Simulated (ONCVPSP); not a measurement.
# Actinium: generating and testing an ONCV potential

Aim: build the potential from the settings below, then test how well it stands in for the atom: other configurations, scattering, ghost states and the plane-wave cutoff that it needs.

Method: ONCVPSP 4.0.1, PBE, scalar-relativistic.

### 1 The design

Typed settings, in words:

- element: actinium (Ac, Z = 89)
- type: optimised norm-conserving Vanderbilt (ONCV)
- frozen core: [Xe] 4f14 5d10
- valence charge: 11
- reference configuration: 6s2 6p6 6d1 7s2
- partial waves: 6s+7s: rc 2.25 bohr, ncon 4, nbas 8, qcut 5 1/bohr, 3 projectors, debl 1.8 Ha; 6p: rc 2.40 bohr, ncon 4, nbas 7, qcut 4.9 1/bohr, 1 projector; 6d: rc 4.00 bohr, ncon 5, nbas 10, qcut 4.6 1/bohr, 1 projector; f scattering state at 0.46 Ha: rc 3.90 bohr, ncon 4, nbas 7, qcut 3 1/bohr, 2 projectors, debl 3.6 Ha
- local potential: polynomial inside 1.85 bohr (lpopt 5, dvloc0 1 Ha)
- core correction: not asked for

### 2 The generation run

Ac.dat reads:

```
# ATOM AND REFERENCE CONFIGURATION
# atsym  z   nc   nv     iexc    psfile
  Ac 89.00   13    4        4      upf
#
#   n    l    f
    1    0    2.00
    2    0    2.00
    2    1    6.00
    3    0    2.00
    3    1    6.00
    3    2   10.00
    4    0    2.00
    4    1    6.00
    4    2   10.00
    4    3   14.00
    5    0    2.00
    5    1    6.00
    5    2   10.00
    6    0    2.00
    6    1    6.00
    6    2    1.00
    7    0    2.00
#
# PSEUDOPOTENTIAL AND OPTIMIZATION
# lmax
    3
#
#   l,   rc,      ep,       ncon, nbas, qcut
    0    2.25    0.00    4    8    5.00
    1    2.40    0.00    4    7    4.90
    2    4.00    0.00    5   10    4.60
    3    3.90    0.46    4    7    3.00
#
# LOCAL POTENTIAL
# lloc, lpopt,  rc(5),   dvloc0
    4    5    1.85    1.00
#
# VANDERBILT-KLEINMAN-BYLANDER PROJECTORs
# l, nproj, debl
    0    3    1.80
    1    1    0.90
    2    1    2.90
    3    2    3.60
#
# MODEL CORE CHARGE
# icmod, fcfact, rcfact
    0    0.00    0.00
#
# LOG DERIVATIVE ANALYSIS
# epsh1, epsh2, depsh
   -3.00    5.00    0.02
#
# OUTPUT GRID
# rlmax, drl
    6.00    0.01
#
# TEST CONFIGURATIONS
# ncnf
    4
# nvcnf
#   n    l    f
    4
    6    0    2.00
    6    1    6.00
    6    2    1.00
    7    0    1.00
#
    4
    6    0    2.00
    6    1    6.00
    6    2    1.00
    7    0    0.00
#
    4
    6    0    2.00
    6    1    6.00
    6    2    0.00
    7    0    0.00
#
    4
    6    0    2.00
    6    1    6.00
    6    2    1.00
    7    0    1.50
#
```

Started as:

```console
$ oncvpsp.x < Ac.dat > Ac.out
```

Output in Ac.out (without the consistency checks and plot data):

```text
ONCVPSP  (Optimized Norm-Conservinng Vanderbilt PSeudopotential)
scalar-relativistic version 4.0.1

#   n    l    f        energy (Ha)
    1    0    2.00    -3.9367596E+03
    2    0    2.00    -7.2674669E+02
    2    1    6.00    -6.0996297E+02
    3    0    2.00    -1.8122699E+02
    3    1    6.00    -1.4853843E+02
    3    2   10.00    -1.1881101E+02
    4    0    2.00    -4.5031285E+01
    4    1    6.00    -3.4345182E+01
    4    2   10.00    -2.3124342E+01
    4    3   14.00    -1.1052745E+01
    5    0    2.00    -9.6571554E+00
    5    1    6.00    -6.4360339E+00
    5    2   10.00    -2.9446859E+00
    6    0    2.00    -1.4915869E+00
    6    1    6.00    -7.3944880E-01
    6    2    1.00    -8.2770368E-02
    7    0    2.00    -1.4497874E-01

Reference configufation results
  iterations    26
  all-electron total energy (Ha)   -2.57038766D+04

Begin loop to  construct optimized pseudo wave functions
and semi-local pseudopoentials for all angular momenta

   Wellstate for l =  0  n =  8
     eigenvalue =   1.6550
     asymptotic potential =   2.1550
     half-point radius =  3.7254

Calculating optimized projector #   1

 for l=   0

    Fraction of norm inside rc  0.895300
    Optimizing pswf for qcut=   4.99 a_B^-1,  ecut=  12.47 Ha
    Residual kinetic energy error=  2.26D-05 Ha

    Energy error per electron        Cutoff
         Ha          eV             Ha
         0.01000     0.27211        7.51
         0.00100     0.02721        9.67
         0.00010     0.00272       11.38
         0.00001     0.00027       19.68

Calculating optimized projector #   2

 for l=   0

    Fraction of norm inside rc  0.053882
    Optimizing pswf for qcut=   4.99 a_B^-1,  ecut=  12.47 Ha
    Residual kinetic energy error=  1.36D-05 Ha

    Energy error per electron        Cutoff
         Ha          eV             Ha
         0.01000     0.27211        6.10
         0.00100     0.02721        8.86
         0.00010     0.00272       10.91
         0.00001     0.00027       13.64

Calculating optimized projector #   3

 for l=   0

    Fraction of norm inside rc  0.167476
    Optimizing pswf for qcut=   4.99 a_B^-1,  ecut=  12.47 Ha
    Residual kinetic energy error=  3.37D-04 Ha

    Energy error per electron        Cutoff
         Ha          eV             Ha
         0.01000     0.27211        8.81
         0.00100     0.02721       11.31
         0.00010     0.00272       16.98
         0.00001     0.00027       29.88

Calculating optimized projector #   1

 for l=   1

    Fraction of norm inside rc  0.771075
    Optimizing pswf for qcut=   4.90 a_B^-1,  ecut=  12.01 Ha
    Residual kinetic energy error=  3.59D-05 Ha

    Energy error per electron        Cutoff
         Ha          eV             Ha
         0.01000     0.27211        6.27
         0.00100     0.02721        9.10
         0.00010     0.00272       11.29
         0.00001     0.00027       21.81

Calculating optimized projector #   1

 for l=   2

    Fraction of norm inside rc  0.684140
    Optimizing pswf for qcut=   4.60 a_B^-1,  ecut=  10.58 Ha
    Residual kinetic energy error=  2.22D-09 Ha

    Energy error per electron        Cutoff
         Ha          eV             Ha
         0.01000     0.27211        2.69
         0.00100     0.02721        3.85
         0.00010     0.00272        4.81
         0.00001     0.00027        5.58

WARNING wellstate: localized bound state found for n= 5 l= 3
WARNING this state with energy  0.00110515
WARNING will be used for the first projector

   Wellstate for l =  3  n = 10
     eigenvalue =   3.6011
     asymptotic potential =   4.1011
     half-point radius =  6.2528

Calculating optimized projector #   1

 for l=   3

    Fraction of norm inside rc  0.887983
    Optimizing pswf for qcut=   3.00 a_B^-1,  ecut=   4.49 Ha
    Residual kinetic energy error=  2.35D-02 Ha

    Energy error per electron        Cutoff
         Ha          eV             Ha
         0.01000     0.27211        6.63
         0.00100     0.02721       13.08
         0.00010     0.00272       67.25

Calculating optimized projector #   2

 for l=   3

    Fraction of norm inside rc  0.217396
    Optimizing pswf for qcut=   3.00 a_B^-1,  ecut=   4.49 Ha
    Residual kinetic energy error=  1.95D-01 Ha

    Energy error per electron        Cutoff
         Ha          eV             Ha
         0.01000     0.27211        5.84
         0.00100     0.02721       14.20
         0.00010     0.00272       17.17
         0.00001     0.00027       22.21

Construct Vanderbilt / Kleinmman-Bylander projectors

B matrix Hermiticity error, ll=   0
   1   2    1.1374E-04
   1   3   -4.1229E-04
   2   3    8.9343E-05

  Orthonormal projector coefficients  8.3712E+00  1.4805E+00  3.0228E-01

B matrix Hermiticity error, ll=   3
   1   2    2.6513E-04

  Orthonormal projector coefficients  1.8832E+00 -1.4054E+00

Pseudoatom total energy  -29.583853

Diagnostic tests using Vanderbilt-Kleinman-Bylander pseudopotentials
  1 or more projectors used as specified by nproj input data

   l    rcore       rmatch      e in        delta e   norm test  slope test

   0   2.2564432   2.3249537  -1.4915869   0.0000001   1.0001253   1.0001265
   0   2.2564432   2.3249537  -0.1449787   0.0000019   1.0000347   1.0000299
   0   2.2564432   2.3249537   1.6550212   0.0000348   1.0002538   1.0002538

   1   2.4099176   2.4830879  -0.7394488  -0.0000022   0.9999975   1.0000048

   2   4.0071035   4.1287678  -0.0827704  -0.0000001   0.9999999   1.0000018

   3   3.9123584   4.0311461   0.0011051   0.0000000   0.9997495   0.9997495
run_diag: lschvkbbe ERROR   2   7   3  60  3.60110515E+00  4.01121566E+00
   3   3.9123584   4.0311461   3.6011051   0.4101105   1.6816083   1.4028782

 Testing for bound ghosts
   n   l    E NL Schr. Eq   E Basis Diag.   E Cutoff

   1   0       -1.491587       -1.491587     68.80
   2   0       -0.144977       -0.112381     68.80

   2   1       -0.739451       -0.739426     26.71

   3   2       -0.082770       -0.082571     27.60

 Testing for highly-localized positive-energy ghosts
       l    <radius>/rc     E Basis Diag.   E Cutoff

       0        0.205033        4.567282     68.80  WARNING - GHOST(+)

       3        0.972315        4.169462     19.37  WARNING - GHOST(+)

Test configuration 0

   n   l     f        eae           eps        diff
   1   0  2.0000-3936.75964276
   2   0  2.0000 -726.74668647
   2   1  6.0000 -609.96296862
   3   0  2.0000 -181.22699204
   3   1  6.0000 -148.53842503
   3   2 10.0000 -118.81100840
   4   0  2.0000  -45.03128508
   4   1  6.0000  -34.34518221
   4   2 10.0000  -23.12434158
   4   3 14.0000  -11.05274549
   5   0  2.0000   -9.65715540
   5   1  6.0000   -6.43603385
   5   2 10.0000   -2.94468589
   6   0  2.0000   -1.49158693   -1.49158687    5.90D-08
   6   1  6.0000   -0.73944880   -0.73945100   -2.20D-06
   6   2  1.0000   -0.08277037   -0.08277043   -6.43D-08
   7   0  2.0000   -0.14497874   -0.14497680    1.95D-06

    Total energies and differences
      AE_ref= -2.57038766D+04  AE_tst= -2.57038766D+04  dif=  0.00D+00
      PS_ref= -2.95838532D+01  PS_tst= -2.95838532D+01  dif= -5.68D-14
      PSP excitation error=  5.68D-14

Test configuration 1

   n   l     f        eae           eps        diff
   1   0  2.0000-3936.97444227
   2   0  2.0000 -726.96091656
   2   1  6.0000 -610.17719622
   3   0  2.0000 -181.44124361
   3   1  6.0000 -148.75267554
   3   2 10.0000 -119.02522792
   4   0  2.0000  -45.24551349
   4   1  6.0000  -34.55939204
   4   2 10.0000  -23.33852785
   4   3 14.0000  -11.26693063
   5   0  2.0000   -9.87109469
   5   1  6.0000   -6.64983989
   5   2 10.0000   -3.15813610
   6   0  2.0000   -1.70407783   -1.70411328   -3.55D-05
   6   1  6.0000   -0.95085297   -0.95072185    1.31D-04
   6   2  1.0000   -0.27369279   -0.27354932    1.43D-04
   7   0  1.0000   -0.31870128   -0.31869365    7.63D-06

    Total energies and differences
      AE_ref= -2.57038766D+04  AE_tst= -2.57036466D+04  dif=  2.30D-01
      PS_ref= -2.95838532D+01  PS_tst= -2.93537524D+01  dif=  2.30D-01
      PSP excitation error= -6.65D-05

Test configuration 2

   n   l     f        eae           eps        diff
   1   0  2.0000-3937.22573634
   2   0  2.0000 -727.21147405
   2   1  6.0000 -610.42774363
   3   0  2.0000 -181.69177052
   3   1  6.0000 -149.00319744
   3   2 10.0000 -119.27572272
   4   0  2.0000  -45.49592035
   4   1  6.0000  -34.80975974
   4   2 10.0000  -23.58885545
   4   3 14.0000  -11.51725124
   5   0  2.0000  -10.12084807
   5   1  6.0000   -6.89931924
   5   2 10.0000   -3.40697541
   6   0  2.0000   -1.95050922   -1.95035911    1.50D-04
   6   1  6.0000   -1.19388860   -1.19340383    4.85D-04
   6   2  1.0000   -0.49092224   -0.49046669    4.56D-04

    Total energies and differences
      AE_ref= -2.57038766D+04  AE_tst= -2.57032332D+04  dif=  6.43D-01
      PS_ref= -2.95838532D+01  PS_tst= -2.89402763D+01  dif=  6.44D-01
      PSP excitation error= -1.19D-04

Test configuration 3

psatom: WARNING lschvkbb convergence error n,l,iter=   3   2   4
ea(ii),et,emin,emax -8.947637E-02 -9.842400E-02 -9.842400E-02 -9.842400E-02
run_config: WARNING for fully non-local PS atom, stg. 1
 WARNING no output for configuration 4

Test configuration 4

   n   l     f        eae           eps        diff
   1   0  2.0000-3936.86194880
   2   0  2.0000 -726.84872694
   2   1  6.0000 -610.06500875
   3   0  2.0000 -181.32904922
   3   1  6.0000 -148.64048213
   3   2 10.0000 -118.91304959
   4   0  2.0000  -45.13334167
   4   1  6.0000  -34.44723185
   4   2 10.0000  -23.22638134
   4   3 14.0000  -11.15478536
   5   0  2.0000   -9.75910907
   5   1  6.0000   -6.53793707
   5   2 10.0000   -3.04644416
   6   0  2.0000   -1.59301356   -1.59304985   -3.63D-05
   6   1  6.0000   -0.84057175   -0.84052647    4.53D-05
   6   2  1.0000   -0.17449651   -0.17443993    5.66D-05
   7   0  1.5000   -0.22924011   -0.22924194   -1.83D-06

    Total energies and differences
      AE_ref= -2.57038766D+04  AE_tst= -2.57037834D+04  dif=  9.33D-02
      PS_ref= -2.95838532D+01  PS_tst= -2.94905422D+01  dif=  9.33D-02
      PSP excitation error= -2.96D-05
```

Run time: 4.5 s. Hardware: 1 thread of Intel Xeon 6975P-C, shared host.

The projector energies used in the f channel were 0.001, 3.601 Ha; the program set a typed value aside.

All-electron and pseudo partial waves u(r) = r·R(r), from the program's wave files:

```csv
r (bohr),6s AE,6s PS,6p AE,6p PS
0.200,0.1780,0.0412,0.1067,0.0147
0.400,-0.0958,0.1247,0.0373,0.0620
0.600,-0.5232,0.2707,-0.4281,0.1480
0.800,-0.1044,0.4657,-0.2957,0.2729
1.000,0.4576,0.6677,0.1026,0.4254
1.200,0.8170,0.8267,0.4697,0.5824
1.400,0.9506,0.9071,0.7088,0.7159
1.600,0.9308,0.8994,0.8223,0.8016
1.800,0.8294,0.8186,0.8417,0.8272
2.000,0.6968,0.6954,0.8007,0.7963
2.200,0.5627,0.5626,0.7266,0.7262
2.400,0.4421,0.4420,0.6385,0.6385
2.600,0.3404,0.3404,0.5485,0.5485
2.800,0.2583,0.2583,0.4634,0.4634
3.000,0.1939,0.1939,0.3869,0.3869
3.200,0.1443,0.1443,0.3201,0.3201
3.400,0.1067,0.1067,0.2630,0.2630
3.600,0.0785,0.0785,0.2149,0.2149
3.800,0.0576,0.0575,0.1748,0.1748
4.000,0.0420,0.0420,0.1417,0.1417
4.200,0.0306,0.0306,0.1145,0.1145
4.400,0.0222,0.0222,0.0922,0.0922
4.600,0.0161,0.0161,0.0741,0.0741
4.800,0.0116,0.0116,0.0594,0.0594
5.000,0.0084,0.0084,0.0475,0.0475
5.200,0.0061,0.0061,0.0380,0.0380
```

### 3 The configuration tests of the same run

1 test gave no usable energy difference (6s2 6p6 6d0 7s0).

The tests as a table, with energies relative to 6s2 6p6 6d1 7s2.

| valence configuration | charge | ΔE all-electron (eV) | error AE − PS (meV) |
| --- | --- | --- | --- |
| 6s2 6p6 6d1 7s1 | +1 | 6.260 | -1.8 |
| 6s2 6p6 6d1 7s0 | +2 | 17.509 | -3.2 |
| 6s2 6p6 6d1 7s1.5 | +0.5 | 2.538 | -0.8 |

### 4 Logarithmic derivatives

Taken from the files of the generation run. The phase is arctan(r·R′/R) of the radial function R, unwrapped, with energies in Ha. A pole is an energy at which the radial function vanishes at the test radius. The pseudo phase is shifted by a multiple of π to meet the all-electron one at the reference energy. Levels narrower than the energy grid can be missing from the poles. 

```tsv
channel	radius (bohr)	reference (Ha)	poles AE	poles PS	window around the reference with phases within 0.05 rad (Ha)	largest difference near zero (rad)
s	2.28	-0.14	-1.05, 4.58	-1.05, 4.45, 4.71	below 4.5	0.000
p	2.44	-0.74	-0.10, 4.93	-0.13, 2.06	below 0.5	0.030
d	4.06	-0.08	-2.94, 0.10, 1.59, 3.95	0.10, 1.34, 2.73	-2.9 to 0.4	0.013
f	3.96	0.00	0.04, 1.13, 2.97	0.05, 2.63, 4.22	0.0 to 0.1	0.554
```

Phases (rad) along the scan:

```csv
E (Ha),f AE,f PS,p AE,p PS
-2.98,1.458,1.458,1.316,1.315
-2.54,1.448,1.448,1.270,1.268
-2.10,1.435,1.435,1.187,1.184
-1.66,1.417,1.417,0.992,0.985
-1.22,1.389,1.391,0.160,0.142
-0.78,1.341,1.347,-1.176,-1.176
-0.34,1.215,1.240,-1.491,-1.495
0.10,-1.807,-1.730,-1.623,-1.639
0.54,-4.115,-2.468,-1.724,-1.783
0.98,-4.651,-4.189,-1.853,-2.220
1.42,-4.833,-4.526,-2.124,-4.290
1.86,-6.206,-4.629,-3.095,-4.645
2.30,-7.701,-4.683,-4.146,-4.784
2.74,-7.818,-4.722,-4.432,-4.942
3.18,-7.886,-4.761,-4.546,-5.420
3.62,-7.981,-4.840,-4.610,-7.121
4.06,-8.839,-7.756,-4.652,-7.569
4.50,-10.819,-7.928,-4.685,-7.694
4.94,-10.932,-8.073,-4.713,-7.757
```

### 5 Convergence and ghost test

Read off the output, the cutoffs (Ha) at which the residual kinetic energy of the hardest occupied pseudo-wave falls to 1 and 0.1 mHa per electron: 9.7 Ha and 11 Ha.

The program's own ghost test: no bound ghost flagged; GHOST(+) flagged for s at 124.3 eV, f at 113.5 eV.

Cutoff (Ha) at which the first wave of each channel reaches a given error (Ha per electron):

```csv
error,s,p,d,f
1.0e-02,7.5,6.3,2.7,6.6
3.2e-03,8.6,8.0,3.3,11.1
1.0e-03,9.7,9.1,3.8,13.1
3.2e-04,10.6,10.3,4.4,14.9
1.0e-04,11.4,11.3,4.8,67.2
```

### 6 Outcome

| quantity | value |
| --- | --- |
| cutoffs for 1 and 0.1 mHa per electron, occupied waves | 9.7 Ha and 11 Ha |
| bound ghosts | none found |
| GHOST(+) flags | s at 124 eV, f at 113 eV |
| largest test error (AE − PS) | -3.2 meV, for 6s2 6p6 6d1 7s0 (1 test unsolved) |
| largest phase difference near zero energy, channels read | 0.554 rad |
| projector energies reset by the program | f: 0.001, 3.601 Ha |

**Reading.** The worst unpolarised test, 6s2 6p6 6d1 7s0, is off by 3.2 meV on 17.5 eV; by total energies transferability rates as very good where solved. Of the tests 1 gave no usable energy difference, which is a warning in itself. The potential is soft on the atom at that tolerance: the looser tolerance needs 9.7 Ha. That counts occupied waves only; other projectors can need more. The program's ghost test flags no bound state. The program also flags highly localised states, GHOST(+) (s, f).
